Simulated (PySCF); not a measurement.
# One shape, several levels: C7H14O (trans-4-Methylcyclohexanol)

Wanted: a comparison of 3 runs (M06-L/def2-SVP, TPSS/def2-SVP, r2SCAN/def2-SVP) of C7H14O (trans-4-Methylcyclohexanol). The job is set up through a Python script.

The results are computed with PySCF 2.14.0.

### Step 1. The system as given

The species is C7H14O (22 atoms), meant as a singlet with charge 0. As SMILES, `C[C@H]1CC[C@H](O)CC1`. Geometry: relaxed at PBE0-D4/def2-TZVP. This is one conformer, not always the lowest.

Some bond lengths: C1–C2 1.518 Å, C2–C3 1.525 Å, C3–C4 1.522 Å, C4–C5 1.519 Å, C5–O6 1.415 Å, C5–C7 1.519 Å, C2–C8 1.525 Å, C7–C8 1.522 Å, C1–H9 1.093 Å, C1–H10 1.093 Å, C1–H11 1.095 Å, C2–H12 1.100 Å, C3–H13 1.098 Å, C3–H14 1.095 Å, C4–H15 1.093 Å, C4–H16 1.099 Å. Some angles: C1–C2–C3 111.6°, C1–C2–C8 111.6°, C3–C2–C8 110.0°, C2–C3–C4 112.2°, C3–C4–C5 111.6°, C4–C5–O6 112.1°, C4–C5–C7 110.7°, O6–C5–C7 112.1°, C5–C7–C8 111.6°, C2–C8–C7 112.2°.

### Step 2. The energy at M06-L/def2-SVP (run 1)

job.py reads:

```python
from pyscf import gto, dft

mol = gto.M(
    atom='''
C        0.138220      -2.586440      -0.242050
C       -0.209540      -1.110380      -0.320450
C       -0.615370      -0.556870       1.041230
C       -0.939060       0.929140       0.984430
C        0.217520       1.730860       0.411620
O       -0.062710       3.117390       0.375380
C        0.619950       1.193610      -0.951440
C        0.942810      -0.292540      -0.893590
H        0.403380      -2.986420      -1.224220
H       -0.698880      -3.173400       0.144850
H        0.992210      -2.747630       0.423500
H       -1.068960      -0.993250      -0.996580
H        0.208940      -0.722760       1.747780
H       -1.471430      -1.115420       1.432720
H       -1.191080       1.315610       1.975640
H       -1.820570       1.087380       0.346960
H        1.074870       1.640900       1.089780
H       -0.813410       3.252060      -0.210530
H        1.470590       1.767130      -1.329420
H       -0.212450       1.360190      -1.649880
H        1.830260      -0.447710      -0.265450
H        1.204720      -0.661460      -1.890280
''',
    verbose=4,
    max_memory=1860,
    basis='def2-svp',
)

mf = dft.RKS(mol, xc='m06-l')
mf.conv_tol = 1e-10
mf.grids.level = 5
mf.kernel()
if not mf.converged:
    mf = mf.newton().run(mf.mo_coeff, mf.mo_occ)

etot = mf.e_tot
print(f'total energy: {etot:.8f} hartree')
```

Launch:

```bash
$ OMP_NUM_THREADS=1 python job.py
```

What it wrote:

```text
PySCF version 2.14.0

[... 92 lines left out ...]
converged SCF energy = -350.105286361073
total energy: -350.10528636 hartree
```

Run time: 3.2 min. Hardware: 1 thread of Intel Xeon at 2.70GHz, shared host; peak memory 1.8 GiB.

### Step 3. The energy at TPSS/def2-SVP (run 2)

job.py reads:

```python
# trans-4-Methylcyclohexanol
from pyscf import gto, dft

mol = gto.M(
    atom=[
    ('C', (0.138220, -2.586440, -0.242050)),
    ('C', (-0.209540, -1.110380, -0.320450)),
    ('C', (-0.615370, -0.556870, 1.041230)),
    ('C', (-0.939060, 0.929140, 0.984430)),
    ('C', (0.217520, 1.730860, 0.411620)),
    ('O', (-0.062710, 3.117390, 0.375380)),
    ('C', (0.619950, 1.193610, -0.951440)),
    ('C', (0.942810, -0.292540, -0.893590)),
    ('H', (0.403380, -2.986420, -1.224220)),
    ('H', (-0.698880, -3.173400, 0.144850)),
    ('H', (0.992210, -2.747630, 0.423500)),
    ('H', (-1.068960, -0.993250, -0.996580)),
    ('H', (0.208940, -0.722760, 1.747780)),
    ('H', (-1.471430, -1.115420, 1.432720)),
    ('H', (-1.191080, 1.315610, 1.975640)),
    ('H', (-1.820570, 1.087380, 0.346960)),
    ('H', (1.074870, 1.640900, 1.089780)),
    ('H', (-0.813410, 3.252060, -0.210530)),
    ('H', (1.470590, 1.767130, -1.329420)),
    ('H', (-0.212450, 1.360190, -1.649880)),
    ('H', (1.830260, -0.447710, -0.265450)),
    ('H', (1.204720, -0.661460, -1.890280)),
],
    charge=0,
    basis='def2-svp',
    max_memory=1860,
    verbose=3,
)

myscf = dft.RKS(mol)
myscf.xc = 'tpss'
myscf.grids.level = 5
myscf.conv_tol = 1e-10
myscf.kernel()
if not myscf.converged:
    myscf = myscf.newton().run(myscf.mo_coeff, myscf.mo_occ)

energy = myscf.e_tot
print(f'total energy: {energy:.8f} hartree')
```

Launch:

```bash
$ OMP_NUM_THREADS=1 python job.py
```

What it wrote:

```text
converged SCF energy = -350.210073696795
total energy: -350.21007370 hartree
```

It took 3.1 min on 1 thread of Intel Xeon at 2.70GHz, shared host; peak memory 1.8 GiB.

### Step 4. A single-point energy at r2SCAN/def2-SVP (run 3)

mol.xyz reads:

```xyz
22
C7H14O
C      0.138220    -2.586440    -0.242050
C     -0.209540    -1.110380    -0.320450
C     -0.615370    -0.556870     1.041230
C     -0.939060     0.929140     0.984430
C      0.217520     1.730860     0.411620
O     -0.062710     3.117390     0.375380
C      0.619950     1.193610    -0.951440
C      0.942810    -0.292540    -0.893590
H      0.403380    -2.986420    -1.224220
H     -0.698880    -3.173400     0.144850
H      0.992210    -2.747630     0.423500
H     -1.068960    -0.993250    -0.996580
H      0.208940    -0.722760     1.747780
H     -1.471430    -1.115420     1.432720
H     -1.191080     1.315610     1.975640
H     -1.820570     1.087380     0.346960
H      1.074870     1.640900     1.089780
H     -0.813410     3.252060    -0.210530
H      1.470590     1.767130    -1.329420
H     -0.212450     1.360190    -1.649880
H      1.830260    -0.447710    -0.265450
H      1.204720    -0.661460    -1.890280
```

run.py reads:

```python
from pyscf import gto, dft

mol = gto.Mole()
mol.atom = 'mol.xyz'
mol.verbose = 3
mol.max_memory = 1860
mol.spin = 0
mol.basis = 'def2-svp'
mol.build()

myscf = dft.RKS(mol, xc='r2scan')
myscf.grids.level = 5
myscf.conv_tol = 1e-10
myscf.kernel()
if not myscf.converged:
    myscf = myscf.newton().run(myscf.mo_coeff, myscf.mo_occ)

etot = myscf.e_tot
print('E = %.10f Eh' % etot)
```

Launch:

```bash
$ OMP_NUM_THREADS=1 python run.py
```

What it wrote:

```text
converged SCF energy = -349.940821417942
E = -349.9408214179 Eh
```

Run time: 3.3 min. Hardware: 1 thread of Intel Xeon at 2.70GHz, shared host; peak memory 1.8 GiB.

### Step 5. Overview of the runs

| run | level | energy (Eh) | dipole moment (D) | HOMO energy (eV) | LUMO energy (eV) | wall time |
| --- | --- | --- | --- | --- | --- | --- |
| 1 | M06-L/def2-SVP | -350.105286 | 1.68 | -6.09 | 1.68 | 3.2 min |
| 2 | TPSS/def2-SVP | -350.210074 | 1.59 | -5.77 | 1.16 | 3.1 min |
| 3 | r2SCAN/def2-SVP | -349.940821 | 1.66 | -6.07 | 1.47 | 3.3 min |

### Step 6. What came out

| quantity | value |
| --- | --- |
| run 3: total energy | -349.94082 Eh |
| run 3: dipole moment | 1.66 D |
| run 3: HOMO energy | -6.07 eV |
| run 3: LUMO energy | 1.47 eV |
| run 3: HOMO–LUMO gap | 7.55 eV |

**Reading.** The dipole moment (its size) runs from 1.59 D (TPSS/def2-SVP) to 1.68 D (M06-L/def2-SVP). The HOMO–LUMO gap runs from 6.94 eV (TPSS/def2-SVP) to 7.77 eV (M06-L/def2-SVP). Totals of different functionals can't be ranked against each other. All runs together took 9.7 min, the longest 3.3 min.
